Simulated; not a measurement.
# Be5ZnO6: a trial structure relaxed, part 3 of 3

Aim: relax a trial structure of Be5ZnO6 and see where it ends.

DFT PBE, scalar-relativistic, plane waves, PAW.

## 4. Final relaxation

The end of the coarse run is made exact in the group found at a tolerance of 0.06 Å and reduced to its primitive cell.

input.yaml

```yaml
crystal:
  lattice:
    - [2.6487805596, 0.0, 0.0]
    - [-1.3243902798, 2.2939112537, 0.0]
    - [0.0, 0.0, 13.2692602163]
  atoms:
    - { symbol: Be, position: [0.3333333333, 0.6666666667, 0.8167084417] }
    - { symbol: Be, position: [0.6666666667, 0.3333333333, 0.6581225761] }
    - { symbol: Be, position: [0.0, 0.0, 0.5] }
    - { symbol: Be, position: [0.3333333333, 0.6666666667, 0.3418774239] }
    - { symbol: Be, position: [0.6666666667, 0.3333333333, 0.1832915583] }
    - { symbol: Zn, position: [0.0, 0.0, 0.0] }
    - { symbol: O, position: [0.0, 0.0, 0.7370668093] }
    - { symbol: O, position: [0.3333333333, 0.6666666667, 0.5790408011] }
    - { symbol: O, position: [0.6666666667, 0.3333333333, 0.4209591989] }
    - { symbol: O, position: [0.0, 0.0, 0.2629331907] }
    - { symbol: O, position: [0.3333333333, 0.6666666667, 0.1076930373] }
    - { symbol: O, position: [0.6666666667, 0.3333333333, 0.8923069627] }
basis:
  ecutwfc: 420
kpoints:
  mp_grid: { grid: [12, 12, 2] }
hamiltonian:
  xc: pbe
scf:
  occupations: { method: gaussian, width: 0.02 }
output:
  forces: true
  stress: true
  eigenvalues: true
relax:
  adjacent_minimum: "off"
  f_tol: 0.01
  max_steps: 80
  cell: { stress_tol: 0.05 }
```

Started as:

```
dft run input.yaml --threads 1 --pin off --max-ram 2560MiB --backend cpu --events-out ev --progress --plain --runs-dir out
```

Standard output:

```text
Warning: RAYON_NUM_THREADS=1 ignored (pool sized by the plan → 1); use --threads N
Engine: dft, x86_64-unknown-linux-gnu
Pseudopotentials: kind: paw
Pseudopotential: Be, paw, valence charge 2, recommended cutoff 420 eV (normal), Be.paw
Pseudopotential: Zn, paw, valence charge 12, recommended cutoff 420 eV (normal), Zn.paw
Pseudopotential: O, paw, valence charge 6, recommended cutoff 420 eV (normal), O.paw
Functional definition: PBE
  parameter kappa = 0.804
  parameter beta = 0.06672455060314922
  exchange = pbe_x(kappa = kappa, mu = beta*pi^2/3)
  correlation = pbe_c(beta = beta)
Crystal: 12 atoms, lattice volume = 80.625 Å³
Basis set: ecut = 420 eV, 1611 PW (Γ), exchange–correlation on 36×36×180 points (8 copies of the dense FFT grid, shifted against one another)
Bands: 41, of which v1, the nominal top of the filled ones, is band 29 counted from 1 (28 counted from 0)
Symmetry: 12 space group operations
Space group: P-3m1 (ITA 164), of the structure as read, at distance tolerance 4.3e-5 Å
k-points: 38 of 288
Non-local potential: Be, projectors of the file, l = 0: 2, l = 1: 2, l = 2: 1
Non-local potential: Zn, projectors of the file, l = 0: 2, l = 1: 2, l = 2: 3, l = 3: 1
Non-local potential: O, projectors of the file, l = 0: 2, l = 1: 2, l = 2: 1
PAW form: soft (Blöchl's): semilocal exchange-correlation on the pseudo side does not see the compensation charge
PAW one-centre angular grid: Be, 110 points (default); XC on 64 Gauss nodes
PAW one-centre angular grid: Zn, 590 points (default); XC on 64 Gauss nodes
PAW one-centre angular grid: O, 110 points (default); XC on 64 Gauss nodes
Initial density: superposition of atomic densities (neutral atoms: chi_scale 0, normalization atom), corrected by the library's trained network
Initial wavefunctions: pseudopotential atomic-orbital guess
Functional: x = pbe(κ = 0.804, μ = 0.2195149727645171), c = pbe(β = 0.06672455060314922)
SCF iter   1: F=—  HF=-7196.717468 eV  |F-HF|=—  |Δ(HF+E_count)|=         —  Δρ=2.71e-3  dr2=9.71e-3  ethr=1.77e-3  ⟨swp⟩=8.2  Hψ=8196  notcnv=0  defer=54
preconditioner: auto → none  [insulator: Δε(μ)=3.863 eV  Ē_g=17.255 eV  σ=0.020 eV  W_gap=1.00  n_scr=10 (ndim 8)  ℏωp=31.5 eV  f_vac=0.000  D(μ)=0.00/eV (n_scr^D=0)  ε∞_Penn≈4.3]
SCF iter   2: F=—  HF=-7196.713867 eV  |F-HF|=—  |Δ(HF+E_count)|=   3.60e-3  Δρ=1.15e-3  dr2=2.88e-3  ethr=1.67e-5  ⟨swp⟩=2.6  Hψ=3016  notcnv=0  defer=220
SCF iter   3: F=—  HF=-7196.713554 eV  |F-HF|=—  |Δ(HF+E_count)|=   3.13e-4  Δρ=7.26e-4  dr2=7.79e-4  ethr=4.97e-6  ⟨swp⟩=2.1  Hψ=2239  notcnv=0  defer=220
SCF iter   4: F=—  HF=-7196.713414 eV  |F-HF|=—  |Δ(HF+E_count)|=   1.40e-4  Δρ=2.13e-4  dr2=6.51e-5  ethr=1.34e-6  ⟨swp⟩=2.1  Hψ=2112  notcnv=0  defer=220
SCF iter   5: F=—  HF=-7196.713382 eV  |F-HF|=—  |Δ(HF+E_count)|=   3.23e-5  Δρ=9.41e-5  dr2=5.15e-6  ethr=1.12e-7  ⟨swp⟩=2.3  Hψ=2056  notcnv=0  defer=220
SCF iter   6: F=—  HF=-7196.713381 eV  |F-HF|=—  |Δ(HF+E_count)|=   9.25e-7  Δρ=2.14e-5  dr2=4.47e-7  ethr=8.88e-9  ⟨swp⟩=2.0  Hψ=2201  notcnv=0  defer=220
SCF iter   7: F=-7196.713381 eV  HF=-7196.713381 eV  |F-HF|=1.92e-8  |Δ(HF+E_count)|=   7.44e-8  Δρ=7.10e-6  dr2=2.90e-8  ethr=1.72e-10  ⟨swp⟩=13.9  Hψ=8094  notcnv=0
SCF 1 converged in 7 iterations: F = -7196.713381 eV  dr2 = 2.90e-8
relax step   1: F+E_penalty+E_count = -7196.71338089 eV  Δ(F+E_penalty+E_count) = +0.000e0 eV  max|allowed force component| = 3.567e-3 eV/Å  Δτ_max = 0.0000 Å  P = +0.025 GPa  Ω = 80.625 Å³  (7 SCF iters, dr2 threshold 1.00e-7 eV, accepted)
Crystal: 12 atoms, lattice volume = 80.629 Å³
Initial density: handed on by an earlier stage of this run
Initial wavefunctions: those handed on with the density
iter 1 solved again at ethr=5.71e-10 eV; its pass at ethr=3.10e-3 eV (dr2=3.31e-7 eV) is discarded
SCF iter   1: F=—  HF=-7196.713368 eV  |F-HF|=—  |Δ(HF+E_count)|=         —  Δρ=3.92e-5  dr2=4.23e-7  ethr=5.71e-10  ⟨swp⟩=3.0  Hψ=6015  notcnv=0
preconditioner: auto → none  [insulator: Δε(μ)=3.971 eV  Ē_g=17.249 eV  σ=0.020 eV  W_gap=1.00  n_scr=10 (ndim 8)  ℏωp=31.5 eV  f_vac=0.000  D(μ)=0.00/eV (n_scr^D=0)  ε∞_Penn≈4.3]
SCF iter   2: F=—  HF=-7196.713355 eV  |F-HF|=—  |Δ(HF+E_count)|=   1.28e-5  Δρ=1.62e-5  dr2=6.11e-8  ethr=5.71e-10  ⟨swp⟩=2.0  Hψ=2642  notcnv=0
iter 3 did not close the SCF: its close was put off for the readings that it lacked (scf_convergence_deferred on its scf_iter line)
SCF iter   3: F=-7196.713355 eV  HF=-7196.713355 eV  |F-HF|=8.13e-9  |Δ(HF+E_count)|=   1.12e-8  Δρ=3.87e-6  dr2=1.08e-8  ethr=1.05e-10  ⟨swp⟩=2.7  Hψ=2680  notcnv=0
iter 4 did not close the SCF: its close was put off for the readings that it lacked (scf_convergence_deferred on its scf_iter line)
SCF iter   4: F=-7196.713355 eV  HF=-7196.713355 eV  |F-HF|=1.17e-10  |Δ(HF+E_count)|=   2.27e-9  Δρ=1.02e-6  dr2=3.90e-10  ethr=1.87e-11  ⟨swp⟩=2.1  Hψ=2309  notcnv=0
iter 5 did not close the SCF: its close was put off for the readings that it lacked (scf_convergence_deferred on its scf_iter line)
SCF iter   5: F=-7196.713355 eV  HF=-7196.713355 eV  |F-HF|=2.18e-11  |Δ(HF+E_count)|=  5.18e-11  Δρ=3.62e-7  dr2=5.65e-11  ethr=1.00e-12  ⟨swp⟩=2.4  Hψ=2300  notcnv=0
SCF iter   6: F=-7196.713355 eV  HF=-7196.713355 eV  |F-HF|=6.37e-12  |Δ(HF+E_count)|=  9.09e-12  Δρ=9.97e-8  dr2=6.62e-12  ethr=1.00e-12  ⟨swp⟩=3.0  Hψ=4129  notcnv=0
SCF 2 converged in 6 iterations: F = -7196.713355 eV  dr2 = 6.62e-12
relax step   2: F+E_penalty+E_count = -7196.71335493 eV  Δ(F+E_penalty+E_count) = +2.597e-5 eV  max|allowed force component| = 8.974e-4 eV/Å  Δτ_max = 0.0002 Å  P = +0.011 GPa  Ω = 80.629 Å³  energy of the carried Pulay correction = -2.804e-5 eV  (6 SCF iters, dr2 threshold 1.47e-8 eV, accepted)
Initial wavefunctions: pseudopotential atomic-orbital guess (no wavefunctions were taken with the density)
iter 1 solved again at ethr=1.86e-7 eV; its pass at ethr=3.10e-3 eV (dr2=1.08e-4 eV) is discarded
SCF iter   1: F=—  HF=-7196.713380 eV  |F-HF|=—  |Δ(HF+E_count)|=         —  Δρ=3.27e-6  dr2=2.71e-9  ethr=1.86e-7  ⟨swp⟩=4.8  Hψ=12838  notcnv=0
eigensolver tolerance schedule: the retry pair's looser diagonalisation over-reported the residual by 39823.65 of it (diagonalisation noise at an unbounded share of the residual, at the tolerance the schedule requests for it); recorded, not acted on — ethr = c·dr2/N_el stays at c = 1.0e-1
SCF iter   2: F=—  HF=-7196.713367 eV  |F-HF|=—  |Δ(HF+E_count)|=   1.24e-5  Δρ=1.87e-6  dr2=1.28e-9  ethr=4.67e-12  ⟨swp⟩=3.1  Hψ=3691  notcnv=0
SCF iter   3: F=—  HF=-7196.713367 eV  |F-HF|=—  |Δ(HF+E_count)|=  1.28e-10  Δρ=1.17e-6  dr2=3.14e-10  ethr=2.20e-12  ⟨swp⟩=2.1  Hψ=2362  notcnv=0
iter 4 did not close the SCF: its close was put off for the readings that it lacked (scf_convergence_deferred on its scf_iter line)
SCF iter   4: F=-7196.713367 eV  HF=-7196.713367 eV  |F-HF|=8.19e-12  |Δ(HF+E_count)|=  3.94e-10  Δρ=2.14e-7  dr2=2.50e-11  ethr=1.00e-12  ⟨swp⟩=2.6  Hψ=2680  notcnv=0
iter 5 did not close the SCF: its close was put off for the readings that it lacked (scf_convergence_deferred on its scf_iter line)
SCF iter   5: F=-7196.713367 eV  HF=-7196.713367 eV  |F-HF|=4.55e-12  |Δ(HF+E_count)|=  1.27e-11  Δρ=7.86e-8  dr2=6.28e-12  ethr=1.00e-12  ⟨swp⟩=1.0  Hψ=1558  notcnv=0
iter 6 did not close the SCF: its close was put off for the readings that it lacked (scf_convergence_deferred on its scf_iter line)
SCF iter   6: F=-7196.713367 eV  HF=-7196.713367 eV  |F-HF|=1.82e-12  |Δ(HF+E_count)|=  1.82e-12  Δρ=3.06e-8  dr2=3.41e-13  ethr=1.00e-12  ⟨swp⟩=1.0  Hψ=1558  notcnv=0
iter 7 did not close the SCF: its close was put off for the readings that it lacked (scf_convergence_deferred on its scf_iter line)
SCF iter   7: F=-7196.713367 eV  HF=-7196.713367 eV  |F-HF|=3.64e-12  |Δ(HF+E_count)|=  9.09e-13  Δρ=9.18e-9  dr2=4.01e-14  ethr=1.00e-12  ⟨swp⟩=1.0  Hψ=1558  notcnv=0
SCF iter   8: F=-7196.713367 eV  HF=-7196.713367 eV  |F-HF|=1.82e-12  |Δ(HF+E_count)|=    0.00e0  Δρ=2.07e-9  dr2=2.51e-15  ethr=1.00e-12  ⟨swp⟩=3.0  Hψ=3985  notcnv=0
SCF 3 converged in 8 iterations: F = -7196.713367 eV  dr2 = 2.51e-15
relax step   3: F+E_penalty+E_count = -7196.71336744 eV  Δ(F+E_penalty+E_count) = -1.252e-5 eV  max|allowed force component| = 8.956e-4 eV/Å  Δτ_max = 0.0000 Å  P = +0.012 GPa  Ω = 80.629 Å³  stress off target by 2.92e-2 GPa  SCF on the basis re-selected at this cell (its energy is not comparable with the rows above)  (8 SCF iters)
basis re-selected at this cell: Δ(F+E_penalty+E_count) = -1.252e-5 eV, ΔP = +0.001 GPa vs the last step (what re-selecting the basis moved, of the pressure what is left beyond the Pulay correction that the steps carried, after the strain that the cell walked since its last selection, with what the two solves' SCF thresholds leave and, on support functions, any second-order correction that the steps lacked; it is no measure of the basis error at this ecutwfc). This SCF's stress stands 2.92e-2 GPa from its target on what of the cell is left free (relax.cell.stress_tol is 5.00e-2 GPa) and its largest allowed force component is 8.96e-4 eV/Å (relax.f_tol is 1.00e-2 eV/Å): within both
SCF converged after 8 iterations
Free energy (F): -7196.713367 eV
Harris-Foulkes:  -7196.713367 eV  (|F-HF|=1.82e-12)
Internal energy: -7196.713367 eV  (E = F + TS)
E sigma→0 (E₀):  -7196.713367 eV
Fermi energy:    10.963618 eV
--- Per-component energies (eV) ---
  E_band       = 144.620436
  E_kinetic    = 1299.649381
  E_local      = -4408.773435  (includes V_loc(G=0)·N_el)
  E_nonlocal   = 928.166984
  E_hartree    = 1840.959894
  E_xc         = -682.747206
  E_vxc        = -727.286438  (∫ρ·V_xc dr)
  E_paw        = -3080.750028  (= ΣΔE_a)
  E_vpaw       = -629.070446  (= ΣTr[D̂ρ^β])
  E_aug_tail   = 0.014605  (compensation charges beyond the density's cutoff)
  E_ewald      = -3093.233561
  E_smearing   = -0.000000  (= −TS)
  E_closure    = 0.000000  (closes the sum)
  Σ components = -7196.713367   (vs F -7196.713367, Δ=0.00e0)
--- Forces (eV/Å), atoms counted from 1 ---
  atom   1  Be     0.00000000    -0.00000000    -0.00089561
  atom   2  Be    -0.00000000     0.00000000    -0.00061376
  atom   3  Be     0.00000000     0.00000000     0.00000000
  atom   4  Be     0.00000000    -0.00000000     0.00061376
  atom   5  Be     0.00000000     0.00000000     0.00089561
  atom   6  Zn     0.00000000     0.00000000     0.00000000
  atom   7  O      0.00000000     0.00000000     0.00030801
  atom   8  O      0.00000000    -0.00000000     0.00053213
  atom   9  O     -0.00000000     0.00000000    -0.00053213
  atom  10  O      0.00000000    -0.00000000    -0.00030801
  atom  11  O     -0.00000000    -0.00000000    -0.00001213
  atom  12  O      0.00000000     0.00000000     0.00001213
  max |Σ_I F_I| component: 2.89e-18 eV/Å
--- Stress (GPa, compression-positive) ---
        0.029199       0.000000      -0.000000
        0.000000       0.029199       0.000000
       -0.000000       0.000000      -0.022453
  P = ⅓ Tr σ = 0.0120 GPa (0.120 kbar)
--- Band table (eV; the first three rows and the last of 38) ---
  k-point 0: bands = ["-10.7401", "-10.3978", "-10.2259", "-9.3833", "-9.0296", "-8.4267", "1.0493", "2.9383", "3.2951", "3.2951", "3.4692", "4.0455", "4.0455", "4.2804", "6.2519", "6.8393", "8.3399", "8.3399", "8.3411", "8.3411", "8.4992", "8.4992", "8.5262", "8.5262", "8.6697", "8.6697", "8.7058", "8.9078", "8.9078", "12.9490", "16.5564", "16.7809", "17.0840", "17.1987", "17.2592", "20.5122", "21.0723", "21.0723", "21.8916", "21.8916", "22.9271"]
  k-point 1: bands = ["-10.6528", "-10.6121", "-9.9540", "-9.6610", "-8.8208", "-8.5033", "1.1024", "2.5843", "3.2951", "3.2951", "3.7785", "4.0455", "4.0455", "4.7606", "5.2505", "7.6770", "8.3164", "8.3164", "8.3583", "8.4049", "8.4049", "8.4157", "8.4157", "8.5973", "8.5973", "8.6400", "8.6400", "8.9092", "8.9092", "12.9907", "16.6101", "16.6646", "16.8755", "17.2929", "17.4444", "20.4609", "21.0963", "21.0963", "21.8010", "21.8010", "23.1051"]
  k-point 2: bands = ["-10.6376", "-10.3022", "-10.1263", "-9.3002", "-8.9422", "-8.3510", "1.1815", "3.0131", "3.0948", "3.3477", "3.5728", "4.0168", "4.0988", "4.2728", "6.2380", "6.6707", "7.6548", "7.9010", "8.0211", "8.0217", "8.1603", "8.1605", "8.3304", "8.3981", "8.4609", "8.5749", "8.7145", "8.8566", "8.9162", "13.1667", "17.0814", "17.1127", "17.5280", "17.5700", "17.7094", "20.6641", "20.9672", "21.2874", "21.6825", "22.0220", "22.7133"]
  k-point 37: bands = ["-8.0163", "-8.0163", "-7.7200", "-7.7198", "-7.7177", "-7.7177", "2.5334", "2.5334", "2.6575", "2.7172", "2.7172", "3.1592", "3.2523", "3.2523", "4.0027", "4.0091", "4.0091", "4.3143", "4.5259", "4.5259", "5.1695", "5.4762", "5.4762", "7.3575", "7.3685", "7.3685", "7.4313", "7.5722", "7.5722", "16.8353", "17.1628", "17.1628", "19.7281", "19.7537", "19.7537", "21.0566", "21.4216", "21.4216", "22.1118", "22.2722", "22.2722"]
--- Relaxed structure (2 steps of the walk, 2 accepted, 1 SCFs on fresh bases) ---
  F+E_penalty+E_count = -7196.71336744 eV   max|allowed force component| = 8.956e-4 eV/Å   (the final SCF, on the basis selected at the relaxed cell)
  cell:  # Å, volume = 80.6292 Å³
    - [2.6485956612258086, -3.9361844696677986e-35, 1.9680922348338993e-35]
    - [-1.3242978306129043, 2.293751126974793, 1.5725806911186193e-35]
    - [9.859302198076006e-35, 1.4788953297114008e-34, 13.271809214628478]
  atoms:
    - { symbol: Be, position: [0.33333333333333337, 0.6666666666666667, 0.8167131614774795] }
    - { symbol: Be, position: [0.6666666666666667, 0.33333333333333337, 0.6581217053840621] }
    - { symbol: Be, position: [-7.170380607407434e-38, -2.459717164249602e-37, 0.5] }
    - { symbol: Be, position: [0.33333333333333337, 0.6666666666666667, 0.3418782946159378] }
    - { symbol: Be, position: [0.6666666666666667, 0.33333333333333337, 0.18328683852252053] }
    - { symbol: Zn, position: [-1.190410849710657e-37, -2.459717164249641e-37, -6.28363963558109e-89] }
    - { symbol: O, position: [-7.637181207551003e-37, -6.83254767847114e-37, 0.737069913249033] }
    - { symbol: O, position: [0.33333333333333337, 0.6666666666666667, 0.5790428875218742] }
    - { symbol: O, position: [0.6666666666666667, 0.33333333333333337, 0.4209571124781259] }
    - { symbol: O, position: [-2.171143064774134e-37, 4.099528607082759e-37, 0.2629300867509671] }
    - { symbol: O, position: [0.33333333333333337, 0.6666666666666667, 0.1076806699285449] }
    - { symbol: O, position: [0.6666666666666667, 0.33333333333333337, 0.8923193300714551] }
```

Wall time 51 s (1 thread of Intel Xeon at 2.50GHz (Skylake/Cascade Lake), shared host); peak memory 0.44 GiB.

Relaxation path:

```
step  E - E(step 1) (eV/cell)  largest force component (eV/Å)  pressure (GPa)  volume (Å³)
   1                   0.0000                          0.0036            0.02        80.62
   2                   0.0000                          0.0009            0.01        80.63
   3                   0.0000                          0.0009            0.01        80.63
```

Step 1 is the start. Step 3 repeats the geometry before it on a plane-wave basis chosen anew for that cell, so its energy need not be comparable with the rows above.

|  | before | after | change |
| --- | --- | --- | --- |
| a (Å) | 2.649 | 2.649 | 0.0 % |
| b (Å) | 2.649 | 2.649 | 0.0 % |
| c (Å) | 13.269 | 13.272 | 0.0 % |
| volume (Å³/atom) | 6.72 | 6.72 | 0.0 % |
| shortest distance (Å) | 1.829 | 1.829 | 0.0 % |
| space group (0.01 Å) | P-3m1 | P-3m1 | same |

Forces and stress were held to the start's 12 operations: a distortion of lower symmetry was not tested.

## 5. A further run, with the input changed

input.yaml

```yaml
crystal:
  lattice:
    - [2.6485956612, 0.0, 0.0]
    - [-1.3242978306, 2.293751127, 0.0]
    - [0.0, 0.0, 13.2718092146]
  atoms:
    - { symbol: Be, position: [0.3333333333, 0.6666666667, 0.8167131615] }
    - { symbol: Be, position: [0.6666666667, 0.3333333333, 0.6581217054] }
    - { symbol: Be, position: [0.0, 0.0, 0.5] }
    - { symbol: Be, position: [0.3333333333, 0.6666666667, 0.3418782946] }
    - { symbol: Be, position: [0.6666666667, 0.3333333333, 0.1832868385] }
    - { symbol: Zn, position: [0.0, 0.0, 0.0] }
    - { symbol: O, position: [0.0, 0.0, 0.7370699132] }
    - { symbol: O, position: [0.3333333333, 0.6666666667, 0.5790428875] }
    - { symbol: O, position: [0.6666666667, 0.3333333333, 0.4209571125] }
    - { symbol: O, position: [0.0, 0.0, 0.2629300868] }
    - { symbol: O, position: [0.3333333333, 0.6666666667, 0.1076806699] }
    - { symbol: O, position: [0.6666666667, 0.3333333333, 0.8923193301] }
basis:
  ecutwfc: 420
kpoints:
  mp_grid: { grid: [12, 12, 2] }
hamiltonian:
  xc: pbe
scf:
  occupations: { method: gaussian, width: 0.02 }
  max_iter: 80
output:
  forces: true
  eigenvalues: true
  stress: true
total_charge: 10
```

Started as:

```
dft run input.yaml --threads 1 --pin off --max-ram 2560MiB --backend cpu --events-out ev --progress --plain --runs-dir out
```

Standard output (excerpt; [...] marks lines left out):

```text
Warning: RAYON_NUM_THREADS=1 ignored (pool sized by the plan → 1); use --threads N
[...]
Pseudopotentials: kind: paw
Pseudopotential: Be, paw, valence charge 2, recommended cutoff 420 eV (normal), Be.paw
Pseudopotential: Zn, paw, valence charge 12, recommended cutoff 420 eV (normal), Zn.paw
Pseudopotential: O, paw, valence charge 6, recommended cutoff 420 eV (normal), O.paw
Functional definition: PBE
[...]
Crystal: 12 atoms, lattice volume = 80.629 Å³
[...]
  atom   5  Be     0.00000000     0.00000000     0.33410439
  atom   6  Zn    -0.00000000     0.00000000     0.00000000
  atom   7  O     -0.00000000    -0.00000000     0.00136365
  atom   8  O     -0.00000000     0.00000000    -0.01461062
[...]
--- Stress (GPa, compression-positive) ---
      112.346875      -0.000000       0.000000
        0.000000     112.346875      -0.000000
        0.000000      -0.000000     100.693213
  P = ⅓ Tr σ = 108.4623 GPa (1084.623 kbar)
--- Band table (eV; the first three rows and the last of 38) ---
[...]
```

It took 53 s on 1 thread of Intel Xeon at 2.50GHz (Skylake/Cascade Lake), shared host; peak memory 0.41 GiB.

## 6. Can this result be trusted?

The program finished normally. It gives a pressure of 108 GPa, far from the sound run.

Look at the input: total_charge is 10. The net charge is not the one intended, so the run treats another number of electrons.

To undo it: delete total_charge (the default then holds).

| run | ending | energy change | pressure (GPa) | gap (eV) | force (eV/Å) | cycles | time |
| --- | --- | --- | --- | --- | --- | --- | --- |
| step 4 | converged | - | 0.0 | 3.97 | 0.00 | - | 51 s |
| altered | converged | not comparable | 108.5 | 0.00 | 1.50 | 25 | 53 s |

A change of charge puts the total energy on another scale; the pressure goes from 0.0 to 108.5 GPa, the Fermi level moves into a band, so no gap parts filled from empty levels (it was 3.97 eV) and the largest force goes from 0.00 to 1.50 eV/Å. A charged periodic cell is neutralised by a uniform background, so its energy and pressure also depend on the cell's size.

## 7. What came out

The summary covers parts 1 to 3. Changes of volume or cell count from the first structure of part 1.

| quantity | value |
| --- | --- |
| symmetry at the end (tolerance 0.02 Å) | space group P-3m1 (No. 164) |
| conventional cell | a = 2.649 Å, b = 2.649 Å, c = 13.272 Å, α = 90.00°, β = 90.00°, γ = 120.00° |
| volume | 6.72 Å³/atom |
| energy over the elements (uncorrected; H, N, O, F and Cl as molecules) | -2.00 eV/atom |
| gap on the mesh | 3.97 eV |

**Reading.** The space group P-3m1 (No. 164) is kept, and the volume per atom shrinks by 23.4 % from the first guess. It lies below the elements, which doesn't yet make it stable: competing phases were not computed in this session. No finished test with a distortion of lower symmetry is shown, so the end may be a saddle point.
